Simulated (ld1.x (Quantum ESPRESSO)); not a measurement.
**Pseudopotential generation for Re: PAW, PBE**

Do these settings give a usable potential? It is generated, then checked for transferability, scattering, ghosts and hardness.

Program: ld1.x (Quantum ESPRESSO) 7.5. Reference atom: PBE, scalar-relativistic, spherical and spin-unpolarised. All values are calculated.

### 1 Starting point

The settings as typed:

```
element                 : rhenium (Re, Z = 75)
type                    : PAW
frozen core             : [Kr] 4d10
valence charge          : 29
reference configuration : 4f14 5s2 5p6 5d5 6s2 6p0
partial waves           : 5s (bound): rcut 1.60, rcutus 1.70 bohr; 6s (bound): rcut 1.60, rcutus 1.70 bohr; 5p (bound): rcut 2.10, rcutus 2.40 bohr; 6p (bound, empty): rcut 2.10, rcutus 2.40 bohr; 5d (bound): rcut 1.35, rcutus 1.65 bohr; 5d channel at 2.85 Ry: rcut 1.35, rcutus 1.65 bohr; 4f (bound): rcut 0.80, rcutus 1.00 bohr; 4f channel at 1.65 Ry: rcut 0.80, rcutus 1.00 bohr
local potential         : all-electron potential smoothed inside 2.00 bohr (lloc = -1)
core correction         : Bessel-smoothed model core, default radius (core density twice the valence density)
augmentation charge     : BESSEL, radius 0.80 bohr
```

An earlier all-electron run gives the scale for the radii.

All-electron outer shells of the reference configuration (PBE, scalar-relativistic, ld1.x):

| shell | level (eV) | outermost node (bohr) | outermost maximum (bohr) |
| --- | --- | --- | --- |
| 4p | -447.28 | 0.23 | 0.43 |
| 4d | -255.33 | 0.21 | 0.44 |
| 5s | -85.25 | 0.52 | 0.93 |
| 5p | -47.01 | 0.56 | 1.06 |
| 4f | -42.31 | – | 0.41 |
| 6s | -5.94 | 1.24 | 2.57 |
| 5d | -5.37 | 0.62 | 1.41 |
| 6p | -1.32 | 1.48 | 3.65 |

### 2 Generating the potential

File Re.in:

```
 &input
   title='Re', zed=75., rel=1, dft='PBE', iswitch=3,
   config='[Xe] 4f14 5d5 6s2 6p0',
   nld=4, rlderiv=2.60, eminld=-8.0, emaxld=5.0, deld=0.04
 /
 &inputp
   pseudotype=3, lpaw=.true., tm=.true., lloc=-1, rcloc=2.00,
   nlcc=.true., new_core_ps=.true.,
   which_augfun='BESSEL', rmatch_augfun=0.80,
   file_pseudopw='Re.UPF', file_wfcaegen='ae.wfc', file_wfcncgen='nc.wfc', file_beta='beta', file_chi='chi', file_wfcusgen='us.wfc'
 /
8
5S  1  0   2.00   0.00  1.60  1.70  0.0
6S  2  0   2.00   0.00  1.60  1.70  0.0
5P  2  1   6.00   0.00  2.10  2.40  0.0
6P  3  1   0.00   0.00  2.10  2.40  0.0
5D  3  2   5.00   0.00  1.35  1.65  0.0
5D  3  2   0.00   2.85  1.35  1.65  0.0
4F  4  3  14.00   0.00  0.80  1.00  0.0
4F  4  3   0.00   1.65  0.80  1.00  0.0
 &test
   configts(1)='4f14 5s2 5p6 5d5 6s2 6p0'
 /
```

Command:

```sh
$ ld1.x < Re.in > Re.out
```

Output in Re.out (without the banner and most projector matrices):

```text
     Program LD1 v.7.5
     --------------------------- All-electron run ----------------------------

     Re
     scalar relativistic calculation

     atomic number is 75.00
     dft =PBE   lsd =0 sic =0 latt =0  beta=0.20 tr2=1.0E-14
     Exchange-correlation= PBE
                           (   1   4   3   4   0   0   0)
     mesh =1275 r(mesh) = 100.23444 a.u. xmin = -7.00 dx = 0.01250
     1 Ry =  13.60569312 eV, c = 137.03599908

     n l     nl                  e(Ry)          e(Ha)          e(eV)
     1 0     1S 1( 2.00)     -5267.4769     -2633.7385    -71667.6744
     2 0     2S 1( 2.00)      -913.2682      -456.6341    -12425.6473
     2 1     2P 1( 6.00)      -796.8984      -398.4492    -10842.3545
     3 0     3S 1( 2.00)      -211.4388      -105.7194     -2876.7719
     3 1     3P 1( 6.00)      -177.1313       -88.5657     -2409.9947
     4 0     4S 1( 2.00)       -44.1250       -22.0625      -600.3514
     4 1     4P 1( 6.00)       -32.8744       -16.4372      -447.2790
     3 2     3D 1(10.00)      -138.2712       -69.1356     -1881.2760
     5 0     5S 1( 2.00)        -6.2658        -3.1329       -85.2509
     5 1     5P 1( 6.00)        -3.4552        -1.7276       -47.0102
     4 2     4D 1(10.00)       -18.7666        -9.3833      -255.3319
     4 3     4F 1(14.00)        -3.1096        -1.5548       -42.3086
     5 2     5D 1( 5.00)        -0.3944        -0.1972        -5.3666
     6 0     6S 1( 2.00)        -0.4368        -0.2184        -5.9431
     6 1     6P 1( 0.00)        -0.0969        -0.0485        -1.3188

     final scf error:  7.4E-15 reached in  28 iterations

     Etot =  -33384.463864 Ry,  -16692.231932 Ha, -454218.770407 eV

     Ekin =   36900.500848 Ry,   18450.250424 Ha,  502056.890627 eV
     Encl =  -82648.425118 Ry,  -41324.212559 Ha,-1124489.109253 eV
     Eh   =   13024.213036 Ry,    6512.106518 Ha,  177203.445741 eV
     Exc  =    -660.752631 Ry,    -330.376315 Ha,   -8989.997522 eV

     normalization and overlap integrals

     s(1S/1S) =  1.000000  <r> =   0.0180  <r2> =    0.0004  r(max) =   0.0112
     s(2S/2S) =  1.000000  <r> =   0.0762  <r2> =    0.0069  r(max) =   0.0644
     s(2P/2P) =  1.000000  <r> =   0.0683  <r2> =    0.0057  r(max) =   0.0527
     s(3S/3S) =  1.000000  <r> =   0.1974  <r2> =    0.0446  r(max) =   0.1818
     s(3P/3P) =  1.000000  <r> =   0.1979  <r2> =    0.0454  r(max) =   0.1795
     s(4S/4S) =  1.000000  <r> =   0.4405  <r2> =    0.2190  r(max) =   0.4148
     s(4P/4P) =  1.000000  <r> =   0.4686  <r2> =    0.2497  r(max) =   0.4306
     s(3D/3D) =  1.000000  <r> =   0.1792  <r2> =    0.0376  r(max) =   0.1470
     s(5S/5S) =  1.000000  <r> =   1.0356  <r2> =    1.2047  r(max) =   0.9347
     s(5P/5P) =  1.000000  <r> =   1.2080  <r2> =    1.6546  r(max) =   1.0592
     s(4D/4D) =  1.000000  <r> =   0.5000  <r2> =    0.2895  r(max) =   0.4415
     s(4F/4F) =  1.000000  <r> =   0.5805  <r2> =    0.4193  r(max) =   0.4148
     s(5D/5D) =  1.000000  <r> =   1.9322  <r2> =    4.5493  r(max) =   1.4120
     s(6S/6S) =  1.000000  <r> =   3.0715  <r2> =   10.8016  r(max) =   2.5728
     s(6P/6P) =  1.000000  <r> =   4.7579  <r2> =   26.7682  r(max) =   3.6510

     ------------------------ End of All-electron run ------------------------

     --------------------- Generating PAW atomic setup --------------------

      Generating local potential from pseudized AE potential:
      Matching radius rcloc =   2.0000

      Local pseudo, rcloc= 1.979 Estimated cut-off energy=     6.43 Ry

      Computing core charge for nlcc:

       r > 0.30 : true rho core
      Core charge pseudized with two Bessel functions
      Integrated core pseudo-charge :  30.57
      Wfc-us  5S rcutus= 1.703  Estimated cut-off energy=    19.24 Ry
      Wfc-us  6S rcutus= 1.703  Estimated cut-off energy=    38.80 Ry
      Wfc-us  5P rcutus= 2.417  Estimated cut-off energy=    15.28 Ry
      Wfc-us  6P rcutus= 2.417  Estimated cut-off energy=    11.63 Ry
      Wfc-us  5D rcutus= 1.661  Estimated cut-off energy=    40.89 Ry
      Wfc-us  5D rcutus= 1.661  Estimated cut-off energy=    54.95 Ry
      Wfc-us  4F rcutus= 1.008  Estimated cut-off energy=   158.71 Ry
      Wfc-us  4F rcutus= 1.008  Estimated cut-off energy=   265.71 Ry

     Required augmentation: BESSEL   radius:    0.800000
     Suggested rho cutoff for augmentation: 238.84 Ry

     Estimated PAW energy =-1393.671127 Ryd

     The PAW screened D coefficients
     4.04915     2.68111     0.00000     0.00000     0.00000     0.00000
     0.00000     0.00000
     2.68111     1.11577     0.00000     0.00000     0.00000     0.00000
     0.00000     0.00000
     0.00000     0.00000    -2.36217    -0.34179     0.00000     0.00000
     0.00000     0.00000
     0.00000     0.00000    -0.34179     0.05954     0.00000     0.00000
     0.00000     0.00000
     0.00000     0.00000     0.00000     0.00000    -0.38260    -0.36835
     0.00000     0.00000
     0.00000     0.00000     0.00000     0.00000    -0.36835    -0.35507
     0.00000     0.00000
     0.00000     0.00000     0.00000     0.00000     0.00000     0.00000
   -10.66640   -10.40898
     0.00000     0.00000     0.00000     0.00000     0.00000     0.00000
   -10.40898   -27.47197

     The PAW descreened D coefficients (US)
    -7.28752    -4.59478     0.00000     0.00000     0.00000     0.00000
     0.00000     0.00000
    -4.59478    -2.74157     0.00000     0.00000     0.00000     0.00000
     0.00000     0.00000
     0.00000     0.00000    19.31669     4.88862     0.00000     0.00000
     0.00000     0.00000
     0.00000     0.00000     4.88862     0.49772     0.00000     0.00000
     0.00000     0.00000
     0.00000     0.00000     0.00000     0.00000    -1.46362    -1.27727
     0.00000     0.00000
     0.00000     0.00000     0.00000     0.00000    -1.27727    -1.14996
     0.00000     0.00000
     0.00000     0.00000     0.00000     0.00000     0.00000     0.00000
     0.98214    -8.06089
     0.00000     0.00000     0.00000     0.00000     0.00000     0.00000
    -8.06089   -30.61119

     ------------------- End of pseudopotential generation -------------------

     [... the all-electron block is printed once more ...]


     Computing logarithmic derivative in   2.58903
     Computing logarithmic derivative in   2.58903
     Computing the partial wave expansion
     R is outside the sphere for l=    0 j= 0.00
     R is outside the sphere for l=    0 j= 0.00
     R is outside the sphere for l=    1 j= 0.00
     R is outside the sphere for l=    1 j= 0.00
     R is outside the sphere for l=    2 j= 0.00
     R is outside the sphere for l=    2 j= 0.00
     R is outside the sphere for l=    3 j= 0.00
     R is outside the sphere for l=    3 j= 0.00

     ---------------------- Testing the pseudopotential ----------------------

     Re
     scalar relativistic calculation

     atomic number is 75.00   valence charge is 29.00
     dft = SLA  PW   PBX  PBC   lsd =0 sic =0 latt =0  beta=0.20 tr2=1.0E-14
     mesh =1275 r(mesh) = 100.23444 xmin = -7.00 dx = 0.01250

     n l     nl             e AE (Ry)        e PS (Ry)    De AE-PS (Ry)
     4 3     4F   1(14.00)       -3.10962       -3.10944       -0.00019
     1 0     5S   1( 2.00)       -6.26583       -6.26580       -0.00003
     2 1     5P   1( 6.00)       -3.45518       -3.45508       -0.00010
     3 2     5D   1( 5.00)       -0.39444       -0.39441       -0.00003
     2 0     6S   1( 2.00)       -0.43681       -0.43681       -0.00000
     3 1     6P   1( 0.00)       -0.09693       -0.09692       -0.00001

     eps = 1.5E-15  iter = 11

     Etot =  -33384.463864 Ry,  -16692.231932 Ha, -454218.770407 eV
     Etotps = -1393.670989 Ry,    -696.835495 Ha,  -18961.859793 eV

     Ekin =    1388.849992 Ry,     694.424996 Ha,   18896.266786 eV
     Encl =   -2881.496332 Ry,   -1440.748166 Ha,  -39204.754823 eV
     Ehrt =     759.728526 Ry,     379.864263 Ha,   10336.633176 eV
     Ecxc =    -660.753175 Ry,    -330.376588 Ha,   -8990.004931 eV
     (Ecc =    -176.571323 Ry,     -88.285661 Ha,   -2402.375229 eV)

     ---------------------- End of pseudopotential test ----------------------
```

It took 12 s on 1 thread of Neoverse-V1, shared host. This counts the later configuration tests of the new file too.

All-electron and pseudo partial waves u(r) = r·R(r), from the program's wave files:

| r (bohr) | 6s AE | 6s PS |
| --- | --- | --- |
| 0.120 | 0.1072 | 0.2255 |
| 0.240 | -0.0495 | 0.4223 |
| 0.360 | -0.1895 | 0.5667 |
| 0.480 | -0.0454 | 0.6442 |
| 0.600 | 0.1534 | 0.6510 |
| 0.720 | 0.2771 | 0.5940 |
| 0.840 | 0.3041 | 0.4877 |
| 0.960 | 0.2555 | 0.3510 |
| 1.080 | 0.1600 | 0.2020 |
| 1.200 | 0.0423 | 0.0556 |
| 1.320 | -0.0804 | -0.0791 |
| 1.440 | -0.1971 | -0.1984 |
| 1.560 | -0.3017 | -0.3022 |
| 1.680 | -0.3915 | -0.3915 |
| 1.800 | -0.4659 | -0.4659 |
| 1.920 | -0.5253 | -0.5253 |
| 2.040 | -0.5710 | -0.5710 |
| 2.160 | -0.6046 | -0.6046 |
| 2.280 | -0.6273 | -0.6273 |
| 2.400 | -0.6408 | -0.6408 |
| 2.520 | -0.6464 | -0.6464 |
| 2.640 | -0.6455 | -0.6455 |
| 2.760 | -0.6391 | -0.6391 |
| 2.880 | -0.6283 | -0.6283 |
| 3.000 | -0.6139 | -0.6139 |
| 3.120 | -0.5966 | -0.5966 |

### 3 Testing the new file in other configurations

File Re.test.in:

```
 &input
   title='Re', zed=75., rel=1, dft='PBE', iswitch=2,
   config='[Xe] 4f14 5d5 6s2 6p0'
 /
 &test
   file_pseudo='Re.UPF', nconf=8,
   configts(1)='4f14 5s2 5p6 5d5 6s2 6p0',
   configts(2)='4f14 5s2 5p6 5d5 6s1 6p0',
   configts(3)='4f14 5s2 5p6 5d5 6s0 6p0',
   configts(4)='4f14 5s2 5p6 5d4 6s0 6p0',
   configts(5)='4f14 5s2 5p6 5d6 6s0 6p0',
   configts(6)='4f14 5s2 5p6 5d3 6s0 6p0',
   configts(7)='4f14 5s2 5p5 5d5 6s2 6p0',
   configts(8)='4f14 5s1 5p6 5d5 6s2 6p0'
 /
```

Command:

```sh
$ ld1.x < Re.test.in > Re.test.out
```

Re.test.out, the pseudopotential blocks, each with the warnings that came before it:

```text
     ---------------------- Testing the pseudopotential ----------------------

     Re
     scalar relativistic calculation

     atomic number is 75.00   valence charge is 29.00
     dft =SLA  PW   PBX  PBC   lsd =0 sic =0 latt =0  beta=0.20 tr2=1.0E-14
     mesh =1275 r(mesh) = 100.23444 xmin = -7.00 dx = 0.01250

     n l     nl             e AE (Ry)        e PS (Ry)    De AE-PS (Ry)
     4 3     4F   1(14.00)       -3.10962       -3.10944       -0.00019
     1 0     5S   1( 2.00)       -6.26583       -6.26580       -0.00003
     2 1     5P   1( 6.00)       -3.45518       -3.45508       -0.00010
     3 2     5D   1( 5.00)       -0.39444       -0.39441       -0.00003
     2 0     6S   1( 2.00)       -0.43681       -0.43681       -0.00000
     3 1     6P   1( 0.00)       -0.09693       -0.09692       -0.00001

     eps = 1.7E-15  iter = 11

     Etot =  -33384.463864 Ry,  -16692.231932 Ha, -454218.770407 eV
     Etotps = -1393.670989 Ry,    -696.835495 Ha,  -18961.859794 eV

     Ekin =    1388.849992 Ry,     694.424996 Ha,   18896.266783 eV
     Encl =   -2881.496332 Ry,   -1440.748166 Ha,  -39204.754823 eV
     Ehrt =     759.728526 Ry,     379.864263 Ha,   10336.633177 eV
     Ecxc =    -660.753175 Ry,    -330.376588 Ha,   -8990.004931 eV
     (Ecc =    -176.571323 Ry,     -88.285661 Ha,   -2402.375229 eV)

     ---------------------- End of pseudopotential test ----------------------

     ---------------------- Testing the pseudopotential ----------------------

     Re
     [...]
     n l     nl             e AE (Ry)        e PS (Ry)    De AE-PS (Ry)
     4 3     4F   1(14.00)       -3.68004       -3.68075        0.00071
     1 0     5S   1( 2.00)       -6.83714       -6.83657       -0.00057
     2 1     5P   1( 6.00)       -4.02850       -4.02856        0.00006
     3 2     5D   1( 5.00)       -0.95120       -0.95114       -0.00006
     2 0     6S   1( 1.00)       -0.93218       -0.93205       -0.00013
     3 1     6P   1( 0.00)       -0.51217       -0.51229        0.00012

     eps = 2.6E-15  iter = 23

     Etot =  -33383.784153 Ry,  -16691.892077 Ha, -454209.522475 eV
     Etotps = -1392.991068 Ry,    -696.495534 Ha,  -18952.608992 eV
     dEtot_ae =       0.679710 Ry
     dEtot_ps =       0.679921 Ry,   Delta E=      -0.000211 Ry

     [...]
     ---------------------- End of pseudopotential test ----------------------

     Warning: convergence not achieved
     Warning: n=1, l=0 expected 0 nodes, found 1
     Warning: n=2, l=1 expected 0 nodes, found 1
     Warning: n=4, l=3 expected 0 nodes, found 1
     ---------------------- Testing the pseudopotential ----------------------

     Re
     [...]
     n l     nl             e AE (Ry)        e PS (Ry)    De AE-PS (Ry)
     4 3     4F   1(14.00)       -4.33074       -4.12436       -0.20637  !
     1 0     5S   1( 2.00)       -7.48724       -7.48497       -0.00228
     2 1     5P   1( 6.00)       -4.67867       -4.67758       -0.00108
     3 2     5D   1( 5.00)       -1.57405       -1.57295       -0.00110
     2 0     6S   1( 0.00)       -1.47497       -1.47415       -0.00083
     3 1     6P   1( 0.00)       -0.98431       -0.98445        0.00013

     eps = 2.7E+03  iter =201

     Etot =  -33382.584513 Ry,  -16691.292256 Ha, -454193.200530 eV
     Etotps =  -779.551722 Ry,    -389.775861 Ha,  -10606.341501 eV
     dEtot_ae =       1.879351 Ry
     dEtot_ps =     614.119267 Ry,   Delta E=    -612.239916 Ry

     [...]
     ---------------------- End of pseudopotential test ----------------------

     Warning: convergence not achieved
     ---------------------- Testing the pseudopotential ----------------------

     Re
     [...]
     n l     nl             e AE (Ry)        e PS (Ry)    De AE-PS (Ry)
     4 3     4F   1(14.00)       -5.31167       -4.69528       -0.61640  !
     1 0     5S   1( 2.00)       -8.45446       -7.98584       -0.46861  !
     2 1     5P   1( 6.00)       -5.62551       -5.19780       -0.42770  !
     3 2     5D   1( 4.00)       -2.42984       -2.07715       -0.35269  !
     2 0     6S   1( 0.00)       -2.16150       -1.89974       -0.26175  !
     3 1     6P   1( 0.00)       -1.57807       -1.35523       -0.22284  !

     eps = 1.6E+00  iter =201

     Etot =  -33380.590613 Ry,  -16690.295306 Ha, -454166.072145 eV
     Etotps = -1367.619133 Ry,    -683.809567 Ha,  -18607.406233 eV
     dEtot_ae =       3.873251 Ry
     dEtot_ps =      26.051856 Ry,   Delta E=     -22.178605 Ry

     [...]
     ---------------------- End of pseudopotential test ----------------------

     ---------------------- Testing the pseudopotential ----------------------

     Re
     [...]
     n l     nl             e AE (Ry)        e PS (Ry)    De AE-PS (Ry)
     4 3     4F   1(14.00)       -3.48389       -3.48447        0.00058
     1 0     5S   1( 2.00)       -6.64611       -6.64535       -0.00076
     2 1     5P   1( 6.00)       -3.85011       -3.84940       -0.00071
     3 2     5D   1( 6.00)       -0.82340       -0.82338       -0.00002
     2 0     6S   1( 0.00)       -0.86352       -0.86334       -0.00018
     3 1     6P   1( 0.00)       -0.47052       -0.47064        0.00011

     eps = 8.2E-15  iter = 20

     Etot =  -33383.773216 Ry,  -16691.886608 Ha, -454209.373661 eV
     Etotps = -1392.979920 Ry,    -696.489960 Ha,  -18952.457322 eV
     dEtot_ae =       0.690648 Ry
     dEtot_ps =       0.691069 Ry,   Delta E=      -0.000421 Ry

     [...]
     ---------------------- End of pseudopotential test ----------------------

     Warning: convergence not achieved
     ---------------------- Testing the pseudopotential ----------------------

     Re
     [...]
     n l     nl             e AE (Ry)        e PS (Ry)    De AE-PS (Ry)
     4 3     4F   1(14.00)       -6.40051       -5.64365       -0.75687  !
     1 0     5S   1( 2.00)       -9.51990       -8.93769       -0.58220  !
     2 1     5P   1( 6.00)       -6.66354       -6.13265       -0.53089  !
     3 2     5D   1( 3.00)       -3.36947       -2.92254       -0.44693  !
     2 0     6S   1( 0.00)       -2.90976       -2.57939       -0.33037  !
     3 1     6P   1( 0.00)       -2.23755       -1.95374       -0.28381  !

     eps = 2.2E+00  iter =201

     Etot =  -33377.697909 Ry,  -16688.848954 Ha, -454126.714899 eV
     Etotps = -1361.729443 Ry,    -680.864721 Ha,  -18527.272916 eV
     dEtot_ae =       6.765955 Ry
     dEtot_ps =      31.941546 Ry,   Delta E=     -25.175591 Ry

     [...]
     ---------------------- End of pseudopotential test ----------------------
```

5 tests gave no usable energy difference (4f14 5s2 5p6 5d5 6s0 6p0; 4f14 5s2 5p6 5d4 6s0 6p0; 4f14 5s2 5p6 5d3 6s0 6p0; 4f14 5s2 5p5 5d5 6s2 6p0; others); the test run stopped with "negative rho".

Energies count from the reference configuration 4f14 5s2 5p6 5d5 6s2 6p0; the error is all-electron less pseudo. The frozen-core shift comes from a second all-electron run, not shown, with the core orbitals held at their reference shape; it is that run's ΔE less the relaxed one.

```csv
valence configuration,charge,ΔE all-electron (eV),error AE − PS (meV),frozen-core shift (meV)
4f14 5s2 5p6 5d5 6s1 6p0,+1,9.248,-2.9,+3.2
4f14 5s2 5p6 5d6 6s0 6p0,+1,9.397,-5.7,+8.5
```

### 4 Logarithmic derivatives

Taken from the files of the generation run. The phase is arctan(r·u′/u) with u = r·R, unwrapped, with energies in Ry. A pole is an energy at which the radial function vanishes at the test radius. The pseudo phase is shifted by a multiple of π to meet the all-electron one at the reference energy. Levels narrower than the energy grid can be missing from the poles. Left out: s, d, where the overlap operator is not positive , so their phases aren't trusted. The last column is the largest difference on the grid between −1 and +1 Ry.

| channel | radius (bohr) | reference (Ry) | poles AE | poles PS | window around the reference with phases within 0.05 rad (Ry) | largest difference near zero (rad) |
| --- | --- | --- | --- | --- | --- | --- |
| p | 2.59 | -0.10 | -3.37, 3.94 | -3.37, 3.08 | below 2.2 | 0.041 |
| f | 2.59 | -3.11 | -3.10, 3.88 | -3.10, 3.89 | the whole range | 0.000 |

Phases (rad) along the scan:

| E (Ry) | p AE | p PS | f AE | f PS |
| --- | --- | --- | --- | --- |
| -8.00 | 1.426 | 1.425 | 1.441 | 1.441 |
| -7.52 | 1.420 | 1.419 | 1.438 | 1.438 |
| -7.04 | 1.414 | 1.413 | 1.434 | 1.434 |
| -6.56 | 1.407 | 1.406 | 1.429 | 1.429 |
| -6.08 | 1.399 | 1.398 | 1.425 | 1.425 |
| -5.60 | 1.389 | 1.387 | 1.419 | 1.419 |
| -5.12 | 1.376 | 1.374 | 1.413 | 1.413 |
| -4.64 | 1.357 | 1.356 | 1.407 | 1.407 |
| -4.16 | 1.323 | 1.322 | 1.399 | 1.399 |
| -3.68 | 1.146 | 1.143 | 1.390 | 1.390 |
| -3.20 | -1.690 | -1.691 | 1.371 | 1.371 |
| -2.72 | -1.771 | -1.772 | -1.770 | -1.770 |
| -2.24 | -1.812 | -1.814 | -1.785 | -1.785 |
| -1.76 | -1.853 | -1.855 | -1.803 | -1.803 |
| -1.28 | -1.906 | -1.908 | -1.825 | -1.825 |
| -0.80 | -1.985 | -1.986 | -1.855 | -1.854 |
| -0.32 | -2.122 | -2.123 | -1.896 | -1.896 |
| 0.16 | -2.412 | -2.413 | -1.959 | -1.959 |
| 0.64 | -3.106 | -3.129 | -2.068 | -2.068 |
| 1.12 | -3.937 | -3.984 | -2.298 | -2.298 |
| 1.60 | -4.316 | -4.362 | -2.929 | -2.929 |
| 2.08 | -4.485 | -4.533 | -3.936 | -3.936 |
| 2.56 | -4.577 | -4.633 | -4.382 | -4.381 |
| 3.04 | -4.638 | -4.707 | -4.562 | -4.561 |
| 3.52 | -4.681 | -4.775 | -4.660 | -4.659 |
| 4.00 | -4.716 | -4.857 | -4.728 | -4.726 |
| 4.48 | -4.747 | -4.993 | -4.785 | -4.783 |
| 4.96 | -4.776 | -5.362 | -4.844 | -4.839 |

### 5 Plane-wave convergence, by spherical Bessel functions

This step uses the generator's waves and projectors in a separate script. Basis: spherical Bessel functions vanishing at 20 bohr, q² up to the cutoff; potential fixed at the reference.

No cutoffs are read. The overlap operator is not positive in s, d (lowest eigenvalue -1.568), so the test is not defined there. The ghost test is not conclusive.

### 6 Outcome

| quantity | value |
| --- | --- |
| cutoffs | not determined |
| bound ghosts | not determined |
| largest test error (AE − PS) | -5.7 meV, for 4f14 5s2 5p6 5d6 6s0 6p0 (5 tests unsolved) |
| largest phase difference near zero energy, channels read | 0.041 rad |
| lowest eigenvalue of the overlap (Bessel basis) | -1.568 (d) |

The overlap operator is not positive definite in s, d, so a plane-wave run would break down once the basis is large enough. The worst unpolarised test, 4f14 5s2 5p6 5d6 6s0 6p0, is off by 5.7 meV on 9.4 eV; by total energies transferability rates as good where solved. The test run broke off, so later configurations gave nothing; the verdict rests on few tests. No cutoffs are read. Ghosts could not be judged. Near zero energy the largest phase difference among the channels read is 0.04 rad, in the p channel.
